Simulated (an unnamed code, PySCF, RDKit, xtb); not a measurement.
# [MgSiHO3]+: a search for the lowest isomer, part 2 of 2

Given the formula [MgSiHO3]+ (charge +1) and nothing else, which arrangement of the atoms is the most stable in the gas at 600 K, and what are its properties?

xtb, the unnamed code and PySCF; isolated molecules.

### 12 Putting it together

Energies in kcal/mol from c331a; G adds the thermal terms to the CCSD(T)/def2-SVP + MP2/def2-TZVPP - MP2/def2-SVP energy. The columns left of the relaxed level are at the tight-binding geometries.

| label | SMILES | spin | GFN2-xTB | HF/STO-3G | r2SCAN-D4/def2-SVP | PBE0-D3(BJ)/def2-SVP | HF/def2-SVP | MP2/def2-SVP | CCSD(T)/def2-SVP + MP2/def2-TZVPP - MP2/def2-SVP | G | share at equilibrium | T1 |
| --- | --- | --- | --- | --- | --- | --- | --- | --- | --- | --- | --- | --- |
| c331a | [OH][Si]1[O][Mg][O]1 ‡ | singlet | 0.0 | 0.0 | 0.0 | 0.0 | 0.0 | 0.0 | 0.0 | 0.0 | 100.0 % | 0.015 |
| c400 | [O][Si]1[O][Mg][OH]1 ‡ | singlet | 0.9 | 15.7 | 21.2 | 20.9 | 24.8 | 18.4 | 23.6 | 23.8 | < 0.1 % | 0.018 |
| c063a | [O][Si][O][Mg][OH] ‡ | singlet | -0.8 | 70.8 | 60.2 | 52.3 | 54.8 | 42.8 | 56.4 | 50.8 | < 0.1 % | 0.021 |

‡ marks the bonded skeleton alone, with all bonds drawn single: no Lewis structure was assigned that passes a check against the bond lengths.

Lowest found: c331a, `[OH][Si]1[O][Mg][O]1` ‡, a singlet of point group Cs. Bond lengths: Mg1–O2 1.949 Å, Mg1–O3 1.945 Å, O2–Si5 1.598 Å, O3–Si5 1.594 Å, O4–Si5 1.589 Å, O4–H6 0.967 Å. Some angles: Mg1–O2–Si5 86.8°, O2–Mg1–O3 81.2°, Mg1–O3–Si5 87.0°, O2–Si5–O3 105.1°, O2–Si5–O4 129.6°.

```xyz
6

Mg    1.2683   -0.7366   -1.1312
O     0.6669    0.4933    0.2558
O     2.7428   -0.9531    0.1191
O     2.5165    0.6078    2.4657
Si    1.9951    0.1005    1.0533
H     2.0530    1.2478    3.0230
```

‡ marks the bonded skeleton alone, with all bonds drawn single: no Lewis structure was assigned that passes a check against the bond lengths.

### 13 Density, orbitals and dipole (PBE0/def2-TZVPD)

input.yaml

```yaml
crystal:
  periodic: [false, false, false]
  atoms:
    - {symbol: Mg, position_ang: [1.268337, -0.736599, -1.131237]}
    - {symbol: O, position_ang: [0.666901, 0.493323, 0.255768]}
    - {symbol: O, position_ang: [2.742848, -0.953082, 0.119104]}
    - {symbol: O, position_ang: [2.516494, 0.607841, 2.465657]}
    - {symbol: Si, position_ang: [1.995150, 0.100455, 1.053323]}
    - {symbol: H, position_ang: [2.052982, 1.247796, 3.022987]}
basis:
  gaussian: {orbitals: def2-TZVPD}
total_charge: 1
hamiltonian: {xc: pbe0}
output: {forces: true, orbitals: {seedname: orbitals}}
```

Started as:

```bash
dft run input.yaml --threads 1 --pin off --max-ram 2610MiB --events-out events.jsonl --progress --plain --runs-dir runs
```

The program printed (excerpt; [...] marks lines left out):

```text
Warning: RAYON_NUM_THREADS=1 ignored (pool sized by the plan → 1); use --threads N
Functional definition: PBE0
  name "PBE0"
[...]
1207 factors; their error is unknown
[...]
mean field -19467.30140074 eV, -715.4101310664 hartree, gradient 6.0e-5 eV, S^2 0.000000; 0 other end points of the search recorded, 0 dependent functions left out
[...]
reference -19467.30145129 eV, -715.4101329240 hartree; 25, 25 occupied and 182, 182 virtual orbitals, 1207 factors
Total energy: -19467.30145129 eV, -715.4101329240 hartree
Atom 0 at     1.268337    -0.736599    -1.131237 Å, force     0.170296     0.193784     0.507935 eV/Å
Atom 1 at     0.666901     0.493323     0.255768 Å, force     0.574921    -0.234671     0.237930 eV/Å
Atom 2 at     2.742848    -0.953082     0.119104 Å, force    -0.383544     0.451362     0.331296 eV/Å
Atom 3 at     2.516494     0.607841     2.465657 Å, force    -0.196405    -0.123106    -0.418901 eV/Å
Atom 4 at     1.995150     0.100455     1.053323 Å, force    -0.208621    -0.171962    -0.513795 eV/Å
Atom 5 at     2.052982     1.247796     3.022987 Å, force     0.043352    -0.115408    -0.144465 eV/Å
Dipole moment:    -0.648761    -0.336019    -1.266716 e Å
```

It took 30 s on 1 thread of AMD EPYC (Zen 3), shared host; peak memory 0.51 GiB.

### 14 Frequencies after a tight-binding relaxation (GFN2-xTB)

start.xyz

```xyz
6
c331a
Mg     1.268337    -0.736599    -1.131237
O      0.666901     0.493323     0.255768
O      2.742848    -0.953082     0.119104
O      2.516494     0.607841     2.465657
Si     1.995150     0.100455     1.053323
H      2.052982     1.247796     3.022987
```

Started as:

```bash
xtb start.xyz --gfn 2 --ohess tight --chrg 1
```

The program printed (excerpt; [...] marks lines left out):

```text
* xtb version 6.7.1
[...]
          :  # basis functions                  33          :
[...]
          :  # electrons                        24          :
[...]
          :  Hamiltonian                  GFN2-xTB          :
[...]
          :  net charge                          1          :
          :  unpaired electrons                  0          :
[...]
   *** convergence criteria satisfied after 18 iterations ***
[...]
   *** GEOMETRY OPTIMIZATION CONVERGED AFTER 9 ITERATIONS ***
[...]
   *** convergence criteria satisfied after 3 iterations ***
[...]
         ::                     SUMMARY                     ::
         :::::::::::::::::::::::::::::::::::::::::::::::::::::
         :: total energy             -14.664358888647 Eh    ::
         :: gradient norm              0.000111924156 Eh/a0 ::
         :: HOMO-LUMO gap              1.538824683601 eV    ::
         ::.................................................::
         :: SCC energy               -14.747705759702 Eh    ::
         :: -> isotropic ES            0.224321231495 Eh    ::
         :: -> anisotropic ES         -0.000481890439 Eh    ::
         :: -> anisotropic XC         -0.009245508060 Eh    ::
         :: -> dispersion             -0.003172132193 Eh    ::
         :: repulsion energy           0.083346871055 Eh    ::
         :: add. restraining           0.000000000000 Eh    ::
         :: total charge               1.000000000000 e     ::
         :::::::::::::::::::::::::::::::::::::::::::::::::::::
[...]
        12        2.0000           -0.6636570             -18.0590 (HOMO)
        13                         -0.6071048             -16.5202 (LUMO)
[...]
     #   Z          covCN         q      C6AA      α(0)
     1  12 Mg       2.269     0.680   100.727    23.400
     2   8 O        1.466    -0.303    19.223     5.910
     3   8 O        1.465    -0.281    18.848     5.852
     4   8 O        1.575    -0.226    17.815     5.695
     5  14 Si       3.193     0.701   134.160    24.402
     6   1 H        0.806     0.429     0.434     1.035
[...]
          | TOTAL ENERGY              -14.664358888584 Eh   |
          | TOTAL ENTHALPY            -14.636319752846 Eh   |
          | TOTAL FREE ENERGY         -14.673225822470 Eh   |
          | GRADIENT NORM               0.000112055557 Eh/α |
[...]
```

### 15 Electronic excitations (TD-B3LYP/def2-SVPD)

An in-house driver calls PySCF's response routines at TD-B3LYP/def2-SVPD; it has no typed input.

The program printed:

```text
coarse grid: 7128 points
cycle   1  E = -715.0156420701  dE =  1.173e+00  |g| = 1.310e+00  |ddm| = 3.627e+00
cycle   2  E = -712.6521209339  dE =  2.364e+00  |g| = 3.000e+00  |ddm| = 5.255e+00
cycle   3  E = -715.2849499225  dE = -2.633e+00  |g| = 5.615e-01  |ddm| = 4.552e+00
cycle   4  E = -715.3442706531  dE = -5.932e-02  |g| = 2.272e-01  |ddm| = 6.768e-01
cycle   5  E = -715.3554166453  dE = -1.115e-02  |g| = 6.434e-02  |ddm| = 4.074e-01
cycle   6  E = -715.3563460171  dE = -9.294e-04  |g| = 1.612e-02  |ddm| = 1.305e-01
cycle   7  E = -715.3563321047  dE =  1.391e-05  |g| = 1.881e-02  |ddm| = 3.305e-02
cycle   8  E = -715.3564015124  dE = -6.941e-05  |g| = 1.494e-03  |ddm| = 1.913e-02
cycle   9  E = -715.3564019912  dE = -4.788e-07  |g| = 2.236e-04  |ddm| = 2.427e-03
final grid: 62456 points
cycle  10  E = -715.4601322450  dE = -1.561e-05  |g| = 2.903e-03  |ddm| = 3.211e-02
cycle  11  E = -715.4601284587  dE =  3.786e-06  |g| = 5.317e-03  |ddm| = 7.586e-03
cycle  12  E = -715.4601338719  dE = -5.413e-06  |g| = 3.429e-04  |ddm| = 5.167e-03
cycle  13  E = -715.4601338861  dE = -1.425e-08  |g| = 2.426e-04  |ddm| = 6.404e-04
cycle  14  E = -715.4601338965  dE = -1.039e-08  |g| = 6.799e-05  |ddm| = 2.729e-04
cycle  15  E = -715.4601338973  dE = -7.554e-10  |g| = 3.225e-05  |ddm| = 1.017e-04
cycle  16  E = -715.4601338975  dE = -1.916e-10  |g| = 6.591e-06  |ddm| = 3.501e-05
converged SCF energy = -715.4601338975

Static polarisability (au): isotropic 39.222, principal 30.945 35.567 51.156

Singlet excitations
state   eV       nm        f      main configurations
  1   3.5777    346.5   0.00520   H->L 0.99
  2   3.6939    335.6   0.00000   H-1->L 1.00
  3   5.0054    247.7   0.01193   H-2->L 0.98
  4   5.5803    222.2   0.01824   H-3->L 0.91
  5   6.0853    203.7   0.13668   H-4->L 0.91
  6   6.1788    200.7   0.01271   H->L+1 0.98
  7   6.3497    195.3   0.00001   H-1->L+1 0.99
  8   6.4097    193.4   0.00978   H-5->L 0.97

Triplet excitations (Tamm-Dancoff, eV): 3.3347 3.5935 4.8840
```

The roots found:

| excited state | energy (eV) | strength |
| --- | --- | --- |
| 1 | 3.578 | 0.0052 |
| 2 | 3.694 | 0.0000 |
| 3 | 5.005 | 0.0119 |
| 4 | 5.580 | 0.0182 |
| 5 | 6.085 | 0.1367 |
| 6 | 6.179 | 0.0127 |
| 7 | 6.350 | 0.0000 |
| 8 | 6.410 | 0.0098 |

### 16 NMR shieldings (GIAO PBE0/pcSseg-1)

An in-house driver calls PySCF's response routines at GIAO PBE0/pcSseg-1; it has no typed input.

The program printed:

```text
coarse grid: 7128 points
cycle   1  E = -714.8711113679  dE =  1.156e+00  |g| = 1.269e+00  |ddm| = 2.836e+00
cycle   2  E = -713.2046898538  dE =  1.666e+00  |g| = 2.643e+00  |ddm| = 2.899e+00
cycle   3  E = -715.1114577917  dE = -1.907e+00  |g| = 5.245e-01  |ddm| = 2.576e+00
cycle   4  E = -715.1604352424  dE = -4.898e-02  |g| = 1.950e-01  |ddm| = 3.235e-01
cycle   5  E = -715.1682776904  dE = -7.842e-03  |g| = 6.109e-02  |ddm| = 2.000e-01
cycle   6  E = -715.1688193222  dE = -5.416e-04  |g| = 3.319e-02  |ddm| = 6.334e-02
cycle   7  E = -715.1689884174  dE = -1.691e-04  |g| = 1.503e-02  |ddm| = 2.797e-02
cycle   8  E = -715.1690305561  dE = -4.214e-05  |g| = 1.256e-03  |ddm| = 9.425e-03
cycle   9  E = -715.1690309320  dE = -3.759e-07  |g| = 2.653e-04  |ddm| = 1.338e-03
final grid: 62456 points
cycle  10  E = -715.2291925139  dE = -9.248e-06  |g| = 1.052e-02  |ddm| = 1.122e-02
cycle  11  E = -715.2291643347  dE =  2.818e-05  |g| = 1.641e-02  |ddm| = 1.425e-02
cycle  12  E = -715.2292104074  dE = -4.607e-05  |g| = 9.717e-04  |ddm| = 9.220e-03
cycle  13  E = -715.2292105257  dE = -1.183e-07  |g| = 3.936e-04  |ddm| = 6.494e-04
cycle  14  E = -715.2292105518  dE = -2.609e-08  |g| = 5.603e-05  |ddm| = 2.128e-04
cycle  15  E = -715.2292105519  dE = -1.032e-10  |g| = 5.095e-05  |ddm| = 5.858e-05
cycle  16  E = -715.2292105524  dE = -4.701e-10  |g| = 4.507e-06  |ddm| = 3.099e-05
converged SCF energy = -715.2292105524

GIAO shielding tensors (ppm)
atom      isotropic    diamagn.    paramagn.     s11        s22        s33       span
  0 Mg     568.393     705.986    -137.593    521.301    573.889    609.989     88.688
  1 O      195.611     390.784    -195.173    110.827    134.828    341.178    230.351
  2 O      206.557     400.439    -193.882    120.428    139.149    360.094    239.666
  3 O      279.751     385.091    -105.340    223.780    284.274    331.200    107.420
  4 Si     346.216     882.706    -536.490    293.443    360.374    384.830     91.387
  5 H       26.084      29.223      -3.139     18.636     19.490     40.127     21.490
```

Isotropic shieldings (absolute, not shifts):

| atoms | shielding (ppm) |
| --- | --- |
| Mg1 | 568.4 |
| O2 | 195.6 |
| O3 | 206.6 |
| O4 | 279.8 |
| Si5 | 346.2 |
| H6 | 26.08 |

### 17 One electron fewer at the same geometry (PBE0/def2-TZVPD)

input.yaml

```yaml
crystal:
  periodic: [false, false, false]
  atoms:
    - symbol: Mg
      position_ang: [1.268337, -0.736599, -1.131237]
    - symbol: O
      position_ang: [0.666901, 0.493323, 0.255768]
    - symbol: O
      position_ang: [2.742848, -0.953082, 0.119104]
    - symbol: O
      position_ang: [2.516494, 0.607841, 2.465657]
    - symbol: Si
      position_ang: [1.995150, 0.100455, 1.053323]
    - symbol: H
      position_ang: [2.052982, 1.247796, 3.022987]
basis:
  gaussian: {orbitals: def2-TZVPD}
total_charge: 2
magnetization: {spin_polarized: true, initial_magnetization: 1}
hamiltonian: {xc: {name: PBE0}}
```

Started as:

```bash
dft run input.yaml --threads 1 --pin off --max-ram 2610MiB --events-out events.jsonl --progress --plain --runs-dir runs
```

The program printed:

```text
Warning: RAYON_NUM_THREADS=1 ignored (pool sized by the plan → 1); use --threads N
Functional definition: PBE0
  name "PBE0"
  parameter a = 0.25
  parameter kappa = 0.804
  parameter beta = 0.06672455060314922
  exchange = (1 - a)*pbe_x(kappa = kappa, mu = beta*pi^2/3) + a*exact_x
  correlation = pbe_c(beta = beta)
1207 factors; their error is unknown
mean field evaluation 1: about -19422.5739 eV, gradient 9.7e1 eV
mean field evaluation 2: about -19334.5612 eV, gradient 1.5e2 eV
mean field evaluation 4: about -19450.0621 eV, gradient 1.9e1 eV
mean field evaluation 8: about -19451.2206 eV, gradient 1.7e-1 eV
mean field evaluation 16: about -19451.2809 eV, gradient 5.0e-3 eV
mean field evaluation 32: about -19451.5473 eV, gradient 1.7e-5 eV
mean field -19451.54726757 eV, -714.8311773509 hartree, gradient 4.4e-6 eV, S^2 0.767938; 4 other end points of the search recorded, 0 dependent functions left out
reference -19451.54731758 eV, -714.8311791887 hartree; 25, 24 occupied and 182, 183 virtual orbitals, 1207 factors
Total energy: -19451.54731758 eV, -714.8311791887 hartree
```

It took 2.3 min on 1 thread of AMD EPYC (Zen 3), shared host; peak memory 0.86 GiB.

Difference from the parent: 15.75 eV.

### 18 One electron more at the same geometry (PBE0/def2-TZVPD)

input.yaml

```yaml
crystal:
  periodic: [false, false, false]
  atoms:
    - {symbol: Mg, position_ang: [1.268337, -0.736599, -1.131237]}
    - {symbol: O, position_ang: [0.666901, 0.493323, 0.255768]}
    - {symbol: O, position_ang: [2.742848, -0.953082, 0.119104]}
    - {symbol: O, position_ang: [2.516494, 0.607841, 2.465657]}
    - {symbol: Si, position_ang: [1.995150, 0.100455, 1.053323]}
    - {symbol: H, position_ang: [2.052982, 1.247796, 3.022987]}
basis:
  gaussian: {orbitals: def2-TZVPD}
total_charge: 0
magnetization: {spin_polarized: true, initial_magnetization: 1}
hamiltonian: {xc: pbe0}
scf: {lower_state_search: off}
```

Started as:

```bash
dft run input.yaml --threads 1 --pin off --max-ram 2610MiB --events-out events.jsonl --progress --plain --runs-dir runs
```

The program printed (excerpt; [...] marks lines left out):

```text
Warning: RAYON_NUM_THREADS=1 ignored (pool sized by the plan → 1); use --threads N
Functional definition: PBE0
  name "PBE0"
[...]
1207 factors; their error is unknown
[...]
mean field -19473.80513765 eV, -715.6491389895 hartree, gradient 6.2e-6 eV, S^2 0.750575; 0 other end points of the search recorded, 0 dependent functions left out
reference -19473.80518266 eV, -715.6491406437 hartree; 26, 25 occupied and 181, 182 virtual orbitals, 1207 factors
Total energy: -19473.80518266 eV, -715.6491406437 hartree
Checks for a lower state left out: stability, starts, cluster_reference, orbital_swaps, neighbouring_geometries, increment
```

Wall time 25 s (1 thread of AMD EPYC (Zen 3), shared host); peak memory 0.55 GiB.

Parent less the species with the added electron: 6.50 eV.

### 19 The triplet at the same geometry (PBE0/def2-TZVPD)

Changes to input.yaml since step 18:

```diff
@@ -10,6 +10,9 @@
 basis:
-  gaussian: {orbitals: def2-TZVPD}
-total_charge: 0
-magnetization: {spin_polarized: true, initial_magnetization: 1}
-hamiltonian: {xc: pbe0}
-scf: {lower_state_search: off}
+  gaussian:
+    orbitals: def2-TZVPD
+total_charge: 1
+magnetization:
+  spin_polarized: true
+  initial_magnetization: 2
+hamiltonian:
+  xc: pbe0
```

Started as:

```bash
dft run input.yaml --threads 1 --pin off --max-ram 2610MiB --events-out events.jsonl --progress --plain --runs-dir runs
```

The program printed:

```text
Warning: RAYON_NUM_THREADS=1 ignored (pool sized by the plan → 1); use --threads N
Functional definition: PBE0
  name "PBE0"
  parameter a = 0.25
  parameter kappa = 0.804
  parameter beta = 0.06672455060314922
  exchange = (1 - a)*pbe_x(kappa = kappa, mu = beta*pi^2/3) + a*exact_x
  correlation = pbe_c(beta = beta)
1207 factors; their error is unknown
mean field evaluation 1: about -19440.9656 eV, gradient 7.9e1 eV
mean field evaluation 2: about -19357.5437 eV, gradient 1.5e2 eV
mean field evaluation 4: about -19461.1510 eV, gradient 2.1e1 eV
mean field evaluation 8: about -19462.8817 eV, gradient 9.8e-1 eV
mean field evaluation 16: about -19462.9489 eV, gradient 3.8e-3 eV
mean field evaluation 32: about -19463.1920 eV, gradient 8.9e-5 eV
mean field -19463.19200772 eV, -715.2591136582 hartree, gradient 6.7e-6 eV, S^2 2.013326; 2 other end points of the search recorded, 0 dependent functions left out
reference -19463.19205635 eV, -715.2591154454 hartree; 26, 24 occupied and 181, 183 virtual orbitals, 1207 factors
Total energy: -19463.19205635 eV, -715.2591154454 hartree
```

Wall time 2 min (1 thread of AMD EPYC (Zen 3), shared host); peak memory 0.87 GiB.

It lies 4.11 eV above the singlet.

### 20 Stability of the closed-shell solution (PBE0/def2-SVP)

calc.py

```python
# HMgO3Si
from pyscf import gto, dft

mol = gto.Mole()
mol.atom = [
    ('Mg', (1.268337, -0.736599, -1.131237)),
    ('O', (0.666901, 0.493323, 0.255768)),
    ('O', (2.742848, -0.953082, 0.119104)),
    ('O', (2.516494, 0.607841, 2.465657)),
    ('Si', (1.995150, 0.100455, 1.053323)),
    ('H', (2.052982, 1.247796, 3.022987)),
]
mol.charge = 1
mol.max_memory = 1860
mol.verbose = 3
mol.basis = 'def2-svp'
mol.build()

mf = dft.RKS(mol)
mf.xc = 'pbe0'
mf = mf.density_fit(auxbasis='def2-universal-jkfit')
mf.grids.level = 3
mf.max_cycle = 100
mf.kernel()
if not mf.converged:
    mf = mf.newton().run(mf.mo_coeff, mf.mo_occ)

e_tot = mf.e_tot
print('E(%s) = %.9f' % ('PBE0', e_tot))
mo_i, mo_e, stable_i, stable_e = mf.stability(internal=True, external=True, return_status=True)
print('stable: internal', stable_i, 'external', stable_e)
```

Started as:

```bash
OMP_NUM_THREADS=1 python calc.py
```

The program printed:

```text
converged SCF energy = -714.93458914763
E(PBE0) = -714.934589148
<class 'pyscf.df.df_jk.DFRKS'> wavefunction is stable in the internal stability analysis
<class 'pyscf.df.df_jk.DFRKS'> wavefunction is stable in the real -> complex stability analysis
<class 'pyscf.df.df_jk.DFRKS'> wavefunction is stable in the RHF/RKS -> UHF/UKS stability analysis
stable: internal True external True
```

### 21 Outcome

This closing draws on all 2 parts.

| quantity | value |
| --- | --- |
| lowest structure found | [OH][Si]1[O][Mg][O]1 ‡, singlet, Cs |
| next finalist | [O][Si]1[O][Mg][OH]1 ‡, singlet, 23.8 kcal/mol higher in G |
| share at equilibrium, among the finalists | 100.0 % |
| funnel | 21 starts, 14 minima at GFN2-xTB, 7 screening runs, 3 relaxed, 3 ranked |
| harmonic wavenumbers, lowest and highest (PBE0-D3(BJ)/def2-SVP) | 161 and 3880 cm⁻¹ |
| rotational constants, same geometry | 0.3246, 0.09268, 0.07209 cm⁻¹ |
| HOMO energy (PBE0/def2-TZVPD) | -13.42 eV |
| LUMO energy (PBE0/def2-TZVPD) | -8.12 eV |
| HOMO–LUMO gap (PBE0/def2-TZVPD) | 5.30 eV |
| lowest excitation (TD-B3LYP/def2-SVPD) | 3.58 eV (f = 0.005) |
| strongest of the states computed, same level | 6.09 eV (f = 0.137) |
| lowest triplet excitation, same level, Tamm-Dancoff | 3.33 eV |
| vertical ionisation energy | 15.75 eV |
| vertical recombination energy (electron added) | 6.50 eV |
| vertical triplet less singlet | +4.11 eV |

In words: The lowest structure found is `[OH][Si]1[O][Mg][O]1` ‡. The next finalist is drawn with the same bonds, or is the same ion pair with the metal elsewhere. HF/STO-3G, r2SCAN-D4/def2-SVP, PBE0-D3(BJ)/def2-SVP, HF/def2-SVP and MP2/def2-SVP already put its bonding pattern lowest among the structures in one piece; GFN2-xTB favours the singlet [O][Si][O][Mg][OH] ‡. A large T1 diagnostic among the finalists warns that one reference determinant may not suffice. It concerns: the finalist [O][Si][O][Mg][OH] ‡ (singlet). Lowest found is not proven lowest: the search is finite, and each finalist counts with one conformer. Patterns outside the rules of the enumeration were met only by chance. Bonds to the alkali or alkaline-earth atom are largely ionic, and its place along soft bends is ill-defined.

‡ marks the bonded skeleton alone, with all bonds drawn single: no Lewis structure was assigned that passes a check against the bond lengths.
